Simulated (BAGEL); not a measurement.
# HF/6-31G(d) (density fitting with cc-pvqz-jkfit, spherical functions) run of C4H2O3 (maleic anhydride)

What is the vertical singlet–triplet gap of C4H2O3 (maleic anhydride) at HF/6-31G* (density fitting with cc-pvqz-jkfit, spherical functions)? 

Program for the calculation: BAGEL 1.2.2.

3 further runs of the same task are left out: 3 set aside as unsound or not needed.

**1. The molecule**

C4H2O3: 9 atoms, total charge 0, spin state singlet. SMILES: `O=C1C=CC(=O)O1`. The coordinates come from a PBE0-D4/def2-TZVP relaxation.

Bond lengths: O1–C2 1.187 Å, C2–C3 1.483 Å, C3–C4 1.327 Å, C4–C5 1.483 Å, C5–O6 1.187 Å, C2–O7 1.379 Å, C5–O7 1.379 Å, C3–H8 1.080 Å, C4–H9 1.080 Å. Some angles: O1–C2–C3 129.7°, O1–C2–O7 122.7°, C3–C2–O7 107.7°, C2–C3–C4 108.0°, C3–C4–C5 108.0°, C4–C5–O6 129.7°, C4–C5–O7 107.7°, O6–C5–O7 122.7°, C2–O7–C5 108.7°, C2–C3–H8 122.1°.

**2. A single-point energy at HF/6-31G(d) (density fitting with cc-pvqz-jkfit, spherical functions)**

The input, job.json:

```json
{ "bagel" : [

{
  "title" : "molecule",
  "basis" : "6-31gs.json",
  "df_basis" : "cc-pvqz-jkfit",
  "angstrom" : true,
  "geometry" : [
    { "atom" : "O", "xyz" : [       1.550800,      -0.922080,      -1.678180 ] },
    { "atom" : "C", "xyz" : [       0.808950,      -0.408060,      -0.907910 ] },
    { "atom" : "C", "xyz" : [       0.122230,      -0.984350,       0.273600 ] },
    { "atom" : "C", "xyz" : [      -0.607550,      -0.026310,       0.830050 ] },
    { "atom" : "C", "xyz" : [      -0.423770,       1.210200,       0.031960 ] },
    { "atom" : "O", "xyz" : [      -0.894740,       2.288270,       0.186300 ] },
    { "atom" : "O", "xyz" : [       0.440340,       0.917020,      -1.001400 ] },
    { "atom" : "H", "xyz" : [       0.247960,      -2.016800,       0.563920 ] },
    { "atom" : "H", "xyz" : [      -1.244200,      -0.057890,       1.701670 ] }
  ]
},

{
  "title" : "hf"
},

{
  "title" : "print",
  "file" : "orbitals.molden",
  "orbitals" : true
}

]}
```

The basis set 6-31G* is read from a file made from the Basis Set Exchange's data (not shown).

Launch:

```bash
$ BAGEL_NUM_THREADS=1 BAGEL job.json > job.out
```

The program printed:

```text
* using 1 threads per process

  ===============================================================
  ===============================================================

  *** Geometry ***

  { "atom" : "O", "xyz" : [      2.930587,     -1.742479,     -3.171301 ] },
  { "atom" : "C", "xyz" : [      1.528694,     -0.771122,     -1.715701 ] },
  { "atom" : "C", "xyz" : [      0.230981,     -1.860152,      0.517029 ] },
  { "atom" : "C", "xyz" : [     -1.148103,     -0.049719,      1.568567 ] },
  { "atom" : "C", "xyz" : [     -0.800809,      2.286947,      0.060396 ] },
  { "atom" : "O", "xyz" : [     -1.690814,      4.324204,      0.352056 ] },
  { "atom" : "O", "xyz" : [      0.832122,      1.732917,     -1.892372 ] },
  { "atom" : "H", "xyz" : [      0.468576,     -3.811200,      1.065654 ] },
  { "atom" : "H", "xyz" : [     -2.351197,     -0.109396,      3.215690 ] },

  Number of auxiliary basis functions:      844

  Since a DF basis is specified, we compute 2- and 3-index integrals:
    o Being stored without compression. Storage requirement is 0.070 GB

  Number of basis functions:      102
  Number of electrons      :       50

    * METHOD: MOLECULE                             2.92

  *** RHF ***

  === Nuclear Repulsion ===
   276.6690906990

      * DIIS with orbital gradients will be used.

  === RHF iteration (6-31gs.json) ===
      0       -376.84694444          0.02257149           0.62
      1       -377.02272680          0.01862730           0.50
      2       -377.22191967          0.00212867           0.48
      3       -377.22584330          0.00102860           0.50
      4       -377.22677846          0.00026891           0.57
      5       -377.22690305          0.00013542           0.62
      6       -377.22693800          0.00005335           0.49
      7       -377.22694440          0.00001162           0.41
      8       -377.22694451          0.00000583           0.41
      9       -377.22694453          0.00000173           0.41
     10       -377.22694453          0.00000063           0.53
     11       -377.22694453          0.00000017           0.64
     12       -377.22694453          0.00000007           0.64
     13       -377.22694453          0.00000002           0.62
     14       -377.22694453          0.00000001           0.62
    * SCF iteration converged.

    * Permanent dipole moment:
           (    0.577596,     1.202782,    -1.313460) a.u.

    * METHOD: HF                                   9.40

    * METHOD: PRINT                                0.08

  ===============================================================
```

Wall time 14 s (1 thread of AMD EPYC, shared host); peak memory 0.24 GiB.

**3. The triplet**

The input, input.json:

```json
{ "bagel": [

{
  "title": "molecule",
  "basis": "6-31gs.json",
  "df_basis": "cc-pvqz-jkfit",
  "angstrom": true,
  "geometry": [
    { "atom": "O", "xyz": [       1.550800,      -0.922080,      -1.678180 ] },
    { "atom": "C", "xyz": [       0.808950,      -0.408060,      -0.907910 ] },
    { "atom": "C", "xyz": [       0.122230,      -0.984350,       0.273600 ] },
    { "atom": "C", "xyz": [      -0.607550,      -0.026310,       0.830050 ] },
    { "atom": "C", "xyz": [      -0.423770,       1.210200,       0.031960 ] },
    { "atom": "O", "xyz": [      -0.894740,       2.288270,       0.186300 ] },
    { "atom": "O", "xyz": [       0.440340,       0.917020,      -1.001400 ] },
    { "atom": "H", "xyz": [       0.247960,      -2.016800,       0.563920 ] },
    { "atom": "H", "xyz": [      -1.244200,      -0.057890,       1.701670 ] }
  ]
},

{
  "title": "uhf",
  "nopen": 2
},

{
  "title": "print",
  "file": "orbitals.molden",
  "orbitals": true
}

]}
```

The basis set 6-31G* is read from a file made from the Basis Set Exchange's data (not shown).

Launch:

```bash
$ BAGEL_NUM_THREADS=1 BAGEL input.json > input.out
```

The program printed:

```text
* using 1 threads per process

  ===============================================================
  ===============================================================

  *** Geometry ***

  { "atom" : "O", "xyz" : [      2.930587,     -1.742479,     -3.171301 ] },
  { "atom" : "C", "xyz" : [      1.528694,     -0.771122,     -1.715701 ] },
  { "atom" : "C", "xyz" : [      0.230981,     -1.860152,      0.517029 ] },
  { "atom" : "C", "xyz" : [     -1.148103,     -0.049719,      1.568567 ] },
  { "atom" : "C", "xyz" : [     -0.800809,      2.286947,      0.060396 ] },
  { "atom" : "O", "xyz" : [     -1.690814,      4.324204,      0.352056 ] },
  { "atom" : "O", "xyz" : [      0.832122,      1.732917,     -1.892372 ] },
  { "atom" : "H", "xyz" : [      0.468576,     -3.811200,      1.065654 ] },
  { "atom" : "H", "xyz" : [     -2.351197,     -0.109396,      3.215690 ] },

  Number of auxiliary basis functions:      844

  Since a DF basis is specified, we compute 2- and 3-index integrals:
    o Being stored without compression. Storage requirement is 0.070 GB

  Number of basis functions:      102
  Number of electrons      :       50

    * METHOD: MOLECULE                             2.77

  *** Open-shell HF ***

  === Nuclear Repulsion ===
   276.6690906990

      * DIIS with orbital gradients will be used.

  === UHF iteration (6-31gs.json) ===
      0       -376.68688768          0.04425666           1.39
      1       -376.86863314          0.03851077           1.28
      2       -376.96565215          0.02944910           1.54
      3       -377.11211646          0.00196827           1.43
      4       -377.11602303          0.00126650           1.18
      5       -377.11767928          0.00062818           0.85
      6       -377.11927113          0.00033002           1.07
      7       -377.11982116          0.00025759           0.99
      8       -377.12044589          0.00019040           1.12
      9       -377.12082000          0.00012682           1.42
     10       -377.12109081          0.00005146           1.42
     11       -377.12110146          0.00001853           1.39
     12       -377.12110462          0.00001030           1.43
     13       -377.12110703          0.00000381           1.35
     14       -377.12110728          0.00000153           1.02
     15       -377.12110730          0.00000080           1.00
     16       -377.12110730          0.00000049           1.03
     17       -377.12110731          0.00000018           1.00
     18       -377.12110731          0.00000009           1.04
     19       -377.12110731          0.00000007           1.02
     20       -377.12110731          0.00000004           1.00
     21       -377.12110731          0.00000002           1.20
     22       -377.12110731          0.00000001           1.02
    * SCF iteration converged.

    * S^2 (UHF) is 2.1461

    * Permanent dipole moment:
           (    0.610372,     1.271017,    -1.387991) a.u.

    * METHOD: UHF                                 28.69

    * METHOD: PRINT                                0.08

  ===============================================================
```

It took 32 s on 1 thread of AMD EPYC, shared host; peak memory 0.24 GiB.

**4. Outcome**

Level: HF/6-31G* (density fitting with cc-pvqz-jkfit, spherical functions).

```
                                        quantity          value
                           singlet: total energy  -377.22694 Eh
                          singlet: dipole moment         4.76 D
                            singlet: HOMO energy      -12.11 eV
                            singlet: LUMO energy        0.83 eV
                          singlet: HOMO–LUMO gap       12.93 eV
                           triplet: total energy  -377.12111 Eh
                          triplet: dipole moment         5.03 D
                                   triplet: ⟨S²⟩          2.146
vertical energy of the triplet above the singlet       2.880 eV
```

At this shape the triplet lies 2.88 eV (278 kJ/mol) above the singlet. ⟨S²⟩ (triplet) is 2.15 where a pure triplet has 2.00: the reference is spin-contaminated.
